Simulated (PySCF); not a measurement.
# GdF6 (-3): ligand-field states, part 2 of 2

PySCF 2.14.0. Atoms count from 0. The steps go on from the part before.

## 5. Ligand-field states: state-averaged CASSCF (axial bond length × 1.05) in water

The job: settings as JSON, then the geometry in Å.

```
{"job": {"kind": "lf", "basis": {"metal": "x2c-TZVPall", "ligand": "x2c-SVPall"}, "nevpt": false, "solvent": "water", "roots": {"8": 1, "6": 48, "4": 120, "2": 113}, "reuse": true}, "charge": -3, "metal": "Gd", "open_shell": "f7"}
Gd     0.000000     0.000000     0.000000
F      0.000000     0.000000     2.349900
F      0.000000     0.000000    -2.349900
F      2.238000     0.000000     0.000000
F     -2.238000     0.000000     0.000000
F      0.000000     2.238000     0.000000
F     -0.000000    -2.238000     0.000000
```

With the program's defaults for keys left out, this is: state-averaged CASSCF of the metal f shell, state-interaction spin-orbit coupling.

The log of the run:

```text
basis functions 188, electrons 121, active (7e, 7o)
start from the orbitals of the previous structure
stage 1: DIIS on the effective Fock matrix, level shift 0.30
cycle   1  E = -11863.4452215814  dE = -1.186e+04  max|g| = 2.227e+01
cycle   2  E = -11864.4145920348  dE = -9.694e-01  max|g| = 4.023e-01
cycle   3  E = -11864.4536745545  dE = -3.908e-02  max|g| = 1.257e-01
cycle   4  E = -11864.4010618764  dE =  5.261e-02  max|g| = 3.020e-01
cycle   5  E = -11864.4209128068  dE = -1.985e-02  max|g| = 2.626e-01
cycle   6  E = -11864.4229419454  dE = -2.029e-03  max|g| = 2.319e-01
cycle   7  E = -11864.4278934461  dE = -4.952e-03  max|g| = 1.883e-01
cycle   8  E = -11864.4338253274  dE = -5.932e-03  max|g| = 1.945e-01
cycle   9  E = -11864.4119702308  dE =  2.186e-02  max|g| = 2.797e-01
cycle  10  E = -11864.3633108782  dE =  4.866e-02  max|g| = 4.164e-01
cycle  11  E = -11864.2097097624  dE =  1.536e-01  max|g| = 7.186e-01
cycle  12  E = -11863.7619211140  dE =  4.478e-01  max|g| = 1.129e+00
cycle  13  E = -11862.6083589282  dE =  1.154e+00  max|g| = 1.462e+00
cycle  14  E = -11860.1690319359  dE =  2.439e+00  max|g| = 2.446e+00
cycle  15  E = -11857.3112210031  dE =  2.858e+00  max|g| = 2.712e+00
stage 2: quasi-Newton rotations from the point of smallest gradient
cycle  17  E = -11864.4684451029  dE = -1.477e-02  max|g| = 4.042e-02
cycle  18  E = -11864.4694531359  dE = -1.008e-03  max|g| = 3.742e-02
cycle  19  E = -11864.4700732042  dE = -6.201e-04  max|g| = 1.910e-03
cycle  20  E = -11864.4700796711  dE = -6.467e-06  max|g| = 1.154e-03
cycle  21  E = -11864.4700806492  dE = -9.781e-07  max|g| = 2.390e-04
cycle  22  E = -11864.4700807374  dE = -8.826e-08  max|g| = 5.678e-05
cycle  23  E = -11864.4700807416  dE = -4.200e-09  max|g| = 1.456e-05
cycle  24  E = -11864.4700807419  dE = -2.328e-10  max|g| = 1.945e-06
converged average energy = -11864.4700807419

 mult deg   label        CASSCF/cm-1   NEVPT2/cm-1
   8   1   8A1u                0.0
   6   2   6Eu             40136.5
   6   1   6A2u            40160.5
   6   1   6A1u            42847.9
   6   3   6T2u            42860.5
   6   3   6T1u            42877.9
   6   1   6B1u            42935.9
   6   2   6Eu             42954.2
   6   1   6A1u            42957.5
   6   1   6B2u            42988.7
   6   1   6B1u            42994.6
   6   1   6B2u            48069.7
   6   2   6Eu             48118.8
   6   1   6B1u            48145.1
   6   1   6A1u            48218.6
   6   1   6A1u            64606.2
   6   1   6A2u            64696.4
   6   2   6Eu             64709.8
   6   1   6B1u            64788.4
   6   1   6B2u            64788.9
   6   1   6A1u            64821.7
   6   2   6Eu             64939.4
   4   1   4B1u            65708.4
   4   2   4T2u            65710.0
   4   2   4Eu             65729.6
   4   3   4T2u            65804.7
   4   1   4A1u            65805.1
   6   1   6B1u            65807.7
   6   2   6Eu             65829.9
   4   1   4B2u            65848.5
   4   1   4B1u            65848.6
   4   4   4T2u            65858.5
   4   2   4Eu             65882.5
   4   1   4A1u            65892.7
   6   1   6A2u            65897.2
   4   2   4Eu             65923.7
   4   2   4Eu             65923.7
   4   1   4A2u            65924.6
   4   2   4T2u            65924.6
   4   1   4A1u            65930.2
   6   2   6Eu             66063.1
   6   1   6B2u            66167.0
   4   2   4T1u            68605.5
   4   2   4Eu             68616.2
   4   1   4B1u            68619.8
   4   1   4A2u            68731.3
   4   2   4Eu             68738.7
   4   2   4Eu             68754.3
   4   1   4B2u            68757.2
   4   3   4T2u            69640.2
   4   1   4B1u            69652.2
   4   3   4T2u            69657.4
   4   1   4B2u            69657.5
   4   1   4A2u            69680.2
   4   2   4Eu             69683.9
   4   1   4A1u            69766.2
   4   3   4T1u            69790.4
   4   1   4B1u            69790.4
   4   1   4A1u            69804.0
   4   1   4B1u            71812.1

spin-orbit levels / cm-1
      0.00  x2  8A1u 0.98
      0.05  x2  8A1u 0.98
      0.15  x2  8A1u 0.98
      0.29  x2  8A1u 0.98
  38889.48  x2  6A2u 0.45 6Eu 0.37 6Eu 0.06
  38898.58  x2  6Eu 0.43 6A2u 0.39 4Eu 0.03
  38924.98  x2  6Eu 0.58 6A2u 0.24 6A1u 0.04
  38969.59  x2  6Eu 0.82 6Eu 0.05 4B1u 0.03
  39390.55  x2  6Eu 0.70 6A2u 0.17 6Eu 0.06
  39392.52  x2  6Eu 0.87
  39453.58  x2  6A2u 0.62 6Eu 0.26 6Eu 0.04
  39901.62  x2  6Eu 0.62 6A2u 0.31
  39931.37  x2  6Eu 0.53 6A2u 0.40
  42240.48  x2  6T2u 0.43 6T1u 0.35 6A1u 0.16
  42316.37  x2  6T2u 0.37 6T1u 0.14 6A1u 0.11
  42322.86  x2  6T1u 0.30 6Eu 0.19 6T2u 0.18
  42394.03  x2  6T1u 0.25 6B2u 0.17 6B1u 0.17
  42613.44  x2  6T1u 0.30 6Eu 0.21 6T2u 0.16
  42622.18  x2  6T2u 0.45 6T1u 0.14 6Eu 0.08
  42655.93  x2  6T1u 0.25 6T2u 0.25 6A1u 0.16
  42674.25  x2  6T2u 0.25 6A1u 0.17 6B1u 0.16
  42716.05  x2  6T1u 0.40 6B2u 0.12 6Eu 0.12
  42811.18  x2  6T2u 0.63 6A1u 0.22 6T1u 0.05
  42811.74  x2  6T2u 0.47 6A1u 0.23 6T1u 0.23
  42823.49  x2  6T1u 0.56 6A1u 0.16 6T2u 0.15
  42829.01  x2  6T2u 0.45 6T1u 0.29 6B1u 0.18
  42840.92  x2  6T1u 0.33 6T2u 0.33 6Eu 0.13
  42857.95  x2  6T1u 0.60 6B2u 0.11 6Eu 0.09
  42886.75  x2  6T2u 0.31 6T1u 0.22 6B1u 0.16
  42891.31  x2  6Eu 0.52 6A1u 0.23 6B1u 0.15
```

It took 34 s on 1 thread of Arm Neoverse V1, shared host; peak memory 0.76 GiB.

Key values:

| quantity | value |
| --- | --- |
| spin-orbit constant ζ | 1545 cm⁻¹ |

Powder susceptibility:

| T (K) | χT (cm³ K/mol) | μ(eff) |
| --- | --- | --- |
| 2 | 7.847 | 7.92 |
| 20 | 7.849 | 7.92 |
| 100 | 7.849 | 7.92 |
| 300 | 7.849 | 7.92 |

## 6. Ligand-field states: state-averaged CASSCF (axial bond length × 1.1) in water

The job, as its differences from that of step 5:

```diff
@@ -2,4 +2,4 @@
 Gd     0.000000     0.000000     0.000000
-F      0.000000     0.000000     2.349900
-F      0.000000     0.000000    -2.349900
+F      0.000000     0.000000     2.461800
+F      0.000000     0.000000    -2.461800
 F      2.238000     0.000000     0.000000
```

Level: state-averaged CASSCF of the metal f shell, state-interaction spin-orbit coupling.

The log of the run:

```text
basis functions 188, electrons 121, active (7e, 7o)
start from the orbitals of the previous structure
stage 1: DIIS on the effective Fock matrix, level shift 0.30
cycle   1  E = -11864.3151039140  dE = -1.186e+04  max|g| = 9.490e+00
cycle   2  E = -11864.4517221762  dE = -1.366e-01  max|g| = 1.428e-01
cycle   3  E = -11864.4569502741  dE = -5.228e-03  max|g| = 6.037e-02
cycle   4  E = -11864.4289650311  dE =  2.799e-02  max|g| = 2.203e-01
cycle   5  E = -11864.3935058502  dE =  3.546e-02  max|g| = 3.255e-01
cycle   6  E = -11864.2579926944  dE =  1.355e-01  max|g| = 5.885e-01
cycle   7  E = -11864.0118901325  dE =  2.461e-01  max|g| = 8.927e-01
cycle   8  E = -11863.4096663074  dE =  6.022e-01  max|g| = 1.391e+00
cycle   9  E = -11862.3107642814  dE =  1.099e+00  max|g| = 1.874e+00
cycle  10  E = -11860.9105214570  dE =  1.400e+00  max|g| = 2.314e+00
cycle  11  E = -11859.7201347215  dE =  1.190e+00  max|g| = 2.124e+00
cycle  12  E = -11858.4428768276  dE =  1.277e+00  max|g| = 1.969e+00
cycle  13  E = -11856.9455327869  dE =  1.497e+00  max|g| = 2.833e+00
cycle  14  E = -11855.5128361734  dE =  1.433e+00  max|g| = 3.419e+00
cycle  15  E = -11853.8390960559  dE =  1.674e+00  max|g| = 3.717e+00
stage 2: quasi-Newton rotations from the point of smallest gradient
cycle  17  E = -11864.4599888662  dE = -3.039e-03  max|g| = 1.239e-02
cycle  18  E = -11864.4601364627  dE = -1.476e-04  max|g| = 1.381e-02
cycle  19  E = -11864.4602137212  dE = -7.726e-05  max|g| = 1.165e-03
cycle  20  E = -11864.4602145928  dE = -8.716e-07  max|g| = 4.553e-04
cycle  21  E = -11864.4602147197  dE = -1.269e-07  max|g| = 1.107e-04
cycle  22  E = -11864.4602147327  dE = -1.304e-08  max|g| = 1.699e-05
cycle  23  E = -11864.4602147333  dE = -6.094e-10  max|g| = 5.189e-06
converged average energy = -11864.4602147333

 mult deg   label        CASSCF/cm-1   NEVPT2/cm-1
   8   1   8A1u                0.0
   6   2   6Eu             40143.4
   6   1   6A2u            40192.5
   6   4   6T2u            42871.2
   6   1   6A2u            42901.9
   6   2   6Eu             42904.0
   6   1   6B1u            42944.6
   6   3   6T2u            42963.0
   6   1   6B2u            43026.5
   6   1   6B1u            43030.6
   6   1   6B2u            48065.6
   6   1   6B1u            48129.3
   6   2   6Eu             48159.8
   6   1   6A1u            48267.1
   6   1   6A1u            64636.6
   6   1   6B2u            64697.9
   6   1   6A2u            64706.3
   6   2   6Eu             64712.8
   6   1   6B1u            64770.1
   6   1   6A1u            64860.4
   6   2   6Eu             64898.8
   4   1   4A1u            65735.2
   4   2   4T2u            65737.0
   4   2   4Eu             65759.5
   4   3   4T2u            65825.0
   4   1   4A1u            65825.6
   6   2   6Eu             65852.0
   4   4   4T2u            65880.3
   6   1   6B1u            65884.0
   4   1   4B1u            65903.8
   4   1   4B2u            65904.3
   4   3   4T1u            65916.8
   6   1   6A2u            65940.9
   4   2   4T2u            65946.3
   4   2   4Eu             65951.6
   4   2   4Eu             65951.7
   4   1   4A2u            65958.0
   4   1   4A1u            65961.9
   6   2   6Eu             66158.0
   6   1   6B2u            66294.8
   4   2   4T1u            68638.5
   4   2   4Eu             68656.3
   4   1   4B1u            68661.1
   4   1   4A2u            68748.2
   4   2   4Eu             68755.6
   4   3   4T2u            68786.3
   4   3   4T2u            69670.0
   4   1   4B1u            69685.9
   4   3   4T2u            69686.6
   4   1   4B2u            69698.8
   4   1   4A2u            69709.4
   4   2   4Eu             69718.0
   4   1   4A1u            69790.6
   4   4   4T1u            69813.0
   4   1   4A1u            69831.2
   4   1   4B1u            71835.8
   4   3   4T1u            71838.6
   4   1   4A2u            71864.7
   4   1   4B1u            71868.6
   4   1   4A2u            71871.7

spin-orbit levels / cm-1
      0.00  x2  8A1u 0.98
      0.10  x2  8A1u 0.98
      0.29  x2  8A1u 0.98
      0.57  x2  8A1u 0.98
  38874.54  x2  6A2u 0.43 6Eu 0.39 6Eu 0.06
  38895.96  x2  6Eu 0.44 6A2u 0.38 6Eu 0.03
  38946.59  x2  6Eu 0.57 6A2u 0.25 6A1u 0.04
  39023.81  x2  6Eu 0.82 4T2u 0.06 6Eu 0.05
  39381.00  x2  6Eu 0.87
  39392.00  x2  6Eu 0.75 6A2u 0.13 6Eu 0.06
  39500.27  x2  6A2u 0.61 6Eu 0.27 6Eu 0.04
  39914.81  x2  6Eu 0.57 6A2u 0.36
  39965.18  x2  6Eu 0.50 6A2u 0.42
  42260.80  x2  6T2u 0.61 6Eu 0.18 6A2u 0.12
  42322.19  x2  6T2u 0.51 6T2u 0.21 6B1u 0.09
  42341.50  x2  6T2u 0.31 6T2u 0.19 6Eu 0.18
  42426.08  x2  6Eu 0.22 6B2u 0.20 6B1u 0.20
  42666.88  x2  6T2u 0.53 6T2u 0.24 6B1u 0.13
  42678.98  x2  6T2u 0.31 6T2u 0.30 6Eu 0.17
  42697.07  x2  6T2u 0.35 6T2u 0.30 6Eu 0.19
  42738.49  x2  6T2u 0.24 6B2u 0.18 6B1u 0.18
  42807.13  x2  6Eu 0.32 6B2u 0.15 6T2u 0.15
  42823.62  x2  6T2u 0.89
  42825.39  x2  6T2u 0.83 6Eu 0.07 6A2u 0.03
  42844.39  x2  6T2u 0.33 6Eu 0.28 6A2u 0.23
  42845.28  x2  6T2u 0.42 6A2u 0.20 6B1u 0.15
  42861.85  x2  6Eu 0.26 6A2u 0.22 6T2u 0.22
  42887.61  x2  6Eu 0.49 6T2u 0.23 6B2u 0.10
  42899.45  x2  6T2u 0.69 6B1u 0.22 6B1u 0.03
  42901.59  x2  6T2u 0.64 6Eu 0.12 6B1u 0.12
```

Wall time 33 s (1 thread of Arm Neoverse V1, shared host); peak memory 0.76 GiB.

Key values:

| quantity | value |
| --- | --- |
| spin-orbit constant ζ | 1546 cm⁻¹ |

Powder susceptibility:

| T (K) | χT (cm³ K/mol) | μ(eff) |
| --- | --- | --- |
| 2 | 7.843 | 7.92 |
| 20 | 7.849 | 7.92 |
| 100 | 7.849 | 7.92 |
| 300 | 7.849 | 7.92 |

## 7. Ligand field across the series

From the CASSCF states (cm⁻¹; the spread is that of the fitted one-electron ligand-field levels):

| step | setting | ground state | next state | orbital spread | ζ | μ(eff), 300 K |
| --- | --- | --- | --- | --- | --- | --- |
| 2 | as given | 8A1u | 6T1u at 40116 | 1111 | 1544 | 7.92 |
| 3 | axial bond length × 0.9 | 8A1u | 6A2u at 39960 | 2154 | 1540 | 7.92 |
| 4 | axial bond length × 0.95 | 8A1u | 6A2u at 40052 | 1539 | 1543 | 7.92 |
| 5 | axial bond length × 1.05 | 8A1u | 6Eu at 40136 | 1151 | 1545 | 7.92 |
| 6 | axial bond length × 1.1 | 8A1u | 6Eu at 40143 | 1220 | 1546 | 7.92 |

## 8. What came out

What follows sums up all 2 parts.

| quantity | value |
| --- | --- |
| spin-orbit constant ζ (step 2, state-averaged CASSCF in water) | 1544 cm⁻¹ |
| ground multiplicity, μ(eff) at 300 K (step 2, 6 donors at 2.24 Å) | 8, 7.92 μB |
| ground multiplicity, μ(eff) at 300 K (step 3, 6 donors at 2.01 to 2.24 Å) | 8, 7.92 μB |
| ground multiplicity, μ(eff) at 300 K (step 4, 6 donors at 2.13 to 2.24 Å) | 8, 7.92 μB |
| ground multiplicity, μ(eff) at 300 K (step 5, 6 donors at 2.24 to 2.35 Å) | 8, 7.92 μB |
| ground multiplicity, μ(eff) at 300 K (step 6, 6 donors at 2.24 to 2.46 Å) | 8, 7.92 μB |

What this shows: In step 2, χT goes from 7.85 at 2 K to 7.85 cm³ K/mol at 300 K: nearly flat, so one level governs the whole range. The spread of the ligand-field levels runs from 1111 cm⁻¹ (as given) to 2154 cm⁻¹ (axial bond length × 0.9); μ(eff) at 300 K: 7.92 μB.
